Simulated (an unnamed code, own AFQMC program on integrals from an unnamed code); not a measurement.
# GeHO (doublet): AFQMC on the coupled-cluster ladder, cc-pVTZ, part 2 of 2

unnamed code, Gaussian basis, and an in-house AFQMC program on its integrals; all values are calculated; cc-pVTZ, frozen cores. The steps go on from the part before.

## (12) Phaseless AFQMC, CISD trial on UHF

It reads the integrals that the CCSD(T) run on this determinant wrote.

Started as:

```
$ afqmc ham --method phaseless --trial cisd --walkers 1200 --populations 20 --least-time 60 --time-step 0.005 --steps-per-block 50 --equilibration-blocks 28 --max-blocks 4000 --target-error 0.0002 --factor-cut 1e-05 --start spin_pure --seed 5015 --release-times 0.24,0.51,0.99,1.62,2.4 --release-step 0.03 --release-every 3 --taylor-order 6
```

Standard output:

```text
orbitals 72  electrons 6 5  factors 494 of 541
reference energy -2150.81629004 Eh
CCSD correlation -0.33945166 Eh in 17 cycles, weight of the determinant in the CISD state 0.7085
energy of the start -2151.153509 Eh
 block  time / (1/Eh)  mean weight  energy / Eh
     1     0.250  0.9996  -2151.152625
     2     0.500  0.9997  -2151.159188
     3     0.750  1.0007  -2151.161226
     4     1.000  1.0004  -2151.163078
     5     1.250  1.0006  -2151.166221
     6     1.500  0.9989  -2151.168414
     7     1.750  0.9991  -2151.170789
     8     2.000  1.0005  -2151.170545
     9     2.250  1.0000  -2151.170026
    10     2.500  0.9995  -2151.170662
    13     3.250  1.0008  -2151.171708
    17     4.250  1.0001  -2151.170692
    21     5.250  0.9991  -2151.174169
    25     6.250  1.0000  -2151.172021
    29     7.250  1.0001  -2151.169539
    33     8.250  1.0002  -2151.174198
    37     9.250  1.0004  -2151.172540
    41    10.250  1.0004  -2151.171808
    45    11.250  1.0003  -2151.177780
    49    12.250  0.9994  -2151.172775
    53    13.250  0.9998  -2151.173479
    57    14.250  0.9998  -2151.174191
    61    15.250  1.0003  -2151.173488
    65    16.250  1.0003  -2151.173971
    69    17.250  1.0003  -2151.171354
    73    18.250  1.0005  -2151.180505
    77    19.250  0.9996  -2151.174136
    81    20.250  1.0004  -2151.173567
    85    21.250  1.0005  -2151.173636
    89    22.250  0.9992  -2151.175029
    93    23.250  1.0001  -2151.174010
    97    24.250  1.0004  -2151.172192
   101    25.250  1.0001  -2151.169439
   105    26.250  1.0003  -2151.175055
   109    27.250  0.9993  -2151.172599
   113    28.250  0.9993  -2151.173985
   117    29.250  1.0000  -2151.171362
   121    30.250  0.9998  -2151.178720
   125    31.250  0.9995  -2151.181845
   129    32.250  1.0003  -2151.172996
   133    33.250  1.0010  -2151.170425
   137    34.250  1.0001  -2151.175157
   141    35.250  1.0002  -2151.170604
   145    36.250  0.9999  -2151.171720
   149    37.250  1.0002  -2151.172239
   153    38.250  1.0000  -2151.174647
   157    39.250  1.0008  -2151.171013
   161    40.250  1.0003  -2151.170085
error from the spread of 20 populations
released: time / (1/Eh)  energy / Eh  error  mean overlap
  0.24  -2151.173716  0.000381  0.9977
  0.51  -2151.174284  0.000364  0.9924
  0.99  -2151.174667  0.000308  0.9870
  1.62  -2151.174349  0.000506  0.9894
  2.40  -2151.173568  0.001527  0.9830
energy -2151.173152 +/- 0.000447 Eh
```

Energy -58536.4035 ± 0.0122 eV. Caveats: constraint bias not in the error; error above the target.

## (13) Phaseless AFQMC, single-determinant trial on UHF

It reads the integrals that the CCSD(T) run on this determinant wrote.

Started as:

```
$ afqmc ham --method phaseless --trial hf --walkers 1200 --populations 20 --least-time 40 --time-step 0.005 --steps-per-block 20 --equilibration-blocks 112 --max-blocks 4000 --target-error 0.001 --factor-cut 1e-05 --start spin_pure --seed 4576 --taylor-order 6
```

Standard output:

```text
orbitals 72  electrons 6 5  factors 494 of 541
reference energy -2150.81629004 Eh
CCSD correlation -0.33945166 Eh in 17 cycles, weight of the determinant in the CISD state 0.7085
energy of the start -2150.817511 Eh
 block  time / (1/Eh)  mean weight  energy / Eh
     1     0.100  1.0018  -2150.925617
     2     0.200  1.0032  -2150.990518
     3     0.300  1.0022  -2151.020362
     4     0.400  1.0018  -2151.048424
     5     0.500  1.0015  -2151.063440
     6     0.600  1.0009  -2151.080873
     7     0.700  1.0014  -2151.098419
     8     0.800  1.0011  -2151.105756
     9     0.900  1.0005  -2151.109647
    10     1.000  1.0001  -2151.106501
    17     1.700  1.0004  -2151.143670
    25     2.500  1.0009  -2151.150519
    33     3.300  0.9992  -2151.141599
    41     4.100  1.0001  -2151.145220
    49     4.900  0.9999  -2151.150124
    57     5.700  0.9996  -2151.158374
    65     6.500  1.0002  -2151.151112
    73     7.300  1.0001  -2151.162610
    81     8.100  1.0002  -2151.167133
    89     8.900  1.0000  -2151.166601
    97     9.700  0.9986  -2151.158314
   105    10.500  0.9995  -2151.179000
   113    11.300  0.9987  -2151.159510
   121    12.100  1.0006  -2151.172751
   129    12.900  1.0001  -2151.158989
   137    13.700  1.0000  -2151.168979
   145    14.500  0.9993  -2151.168752
   153    15.300  0.9999  -2151.175026
   161    16.100  0.9995  -2151.177945
   169    16.900  0.9982  -2151.195105
   177    17.700  1.0006  -2151.167430
   185    18.500  1.0001  -2151.169412
   193    19.300  0.9996  -2151.176200
   201    20.100  0.9991  -2151.156805
   209    20.900  1.0002  -2151.174649
   217    21.700  0.9994  -2151.158706
   225    22.500  1.0012  -2151.176040
   233    23.300  1.0001  -2151.173342
   241    24.100  0.9990  -2151.173662
   249    24.900  0.9995  -2151.175764
   257    25.700  1.0006  -2151.172461
   265    26.500  1.0002  -2151.175801
   273    27.300  0.9987  -2151.167764
   281    28.100  1.0004  -2151.163641
   289    28.900  0.9998  -2151.183117
   297    29.700  1.0000  -2151.167291
   305    30.500  0.9998  -2151.167573
   313    31.300  1.0000  -2151.172177
   321    32.100  1.0012  -2151.168343
error from the spread of 20 populations
energy -2151.170091 +/- 0.001686 Eh
```

Energy -58536.3202 ± 0.0459 eV. Caveats: constraint bias not in the error; error above the target.

## (14) Free-projection AFQMC, CISD trial on UHF

It reads the integrals that the CCSD(T) run on this determinant wrote.

Started as:

```
$ afqmc ham --method free --trial cisd --walkers 1200 --time-step 0.03 --max-blocks 4000 --target-error 0.0004 --factor-cut 1e-05 --seed 8930 --times 0,0.21,0.42,0.81,1.2,1.8,2.4,3 --taylor-order 8
```

Standard output:

```text
orbitals 72  electrons 6 5  factors 494 of 541
reference energy -2150.81629004 Eh
CCSD correlation -0.33945166 Eh in 17 cycles, weight of the determinant in the CISD state 0.7085
repeat  energy at the last time / Eh  error
    10  -2151.173855  0.001949
    20  -2151.175518  0.001109
    30  -2151.175758  0.001000
    40  -2151.176263  0.000861
time / (1/Eh)  energy / Eh  error  mean overlap
  0.00  -2151.155725  0.000218  1.4112
  0.21  -2151.165301  0.000241  1.4070
  0.42  -2151.169434  0.000279  1.4028
  0.81  -2151.171888  0.000342  1.4047
  1.20  -2151.173506  0.000336  1.4014
  1.80  -2151.174985  0.000386  1.3931
  2.40  -2151.175732  0.000656  1.3962
  3.00  -2151.176220  0.000821  1.3999
energy -2151.176220 +/- 0.000821 Eh
```

Hardware: 1 × NVIDIA H100 80GB HBM3 with 2 threads of AMD EPYC 7R13 (Zen 3), shared host.

Energy -58536.4870 ± 0.0223 eV. Caveats: remainder of the start not in the error; error above the target.

## (15) AFQMC on the ladder

On the UHF determinant, counted from CCSDT(Q) (a yardstick, not exact):

| level | energy (eV) | from CCSDT(Q) (kJ/mol) | statistical error (kJ/mol) |
| --- | --- | --- | --- |
| HF | -58526.6928 | +947.9 |  |
| MP2 | -58534.8589 | +160.0 |  |
| CCSD | -58535.9298 | +56.7 |  |
| CCSD(T) | -58536.3642 | +14.8 |  |
| CCSDT(Q) | -58536.5175 | 0.0 |  |
| Phaseless AFQMC, CISD trial, step 0.005, 1200 walkers | -58536.4035 | +11.0 | 1.2 |
| Phaseless AFQMC, single-determinant trial, step 0.005, 1200 walkers | -58536.3202 | +19.0 | 4.4 |
| Free-projection AFQMC, CISD trial, step 0.03, 1200 walkers | -58536.4870 | +2.9 | 2.2 |

The functionals' totals stand on their own zeros and serve differences with other points: PBE -58571.109 eV; r2SCAN -58580.395 eV; PBE0 -58572.148 eV; B3LYP -58582.933 eV; wB97M-V -58577.738 eV; B2PLYP -58569.152 eV.

## (16) Summary of results

What follows sums up all 2 parts.

| quantity | value |
| --- | --- |
| CCSD(T) on UHF from CCSDT(Q) | +14.8 kJ/mol |
| Phaseless AFQMC, CISD trial on UHF from CCSDT(Q) | +11.0 ± 1.2 kJ/mol |
| Phaseless AFQMC, single-determinant trial on UHF from CCSDT(Q) | +19.0 ± 4.4 kJ/mol |
| Free-projection AFQMC, CISD trial on UHF from CCSDT(Q) | +2.9 ± 2.2 kJ/mol |

What this shows: On UHF the phaseless walk with the CISD trial lies +11.0 kJ/mol from CCSDT(Q), 9 times its error bar. Free projection has no constraint; at the last time it gives +2.9 ± 2.2 kJ/mol, and from a start that isn't spin pure other spins can mix in. Error bars are statistical and leave out the constraint, the time step and what remains of the start.
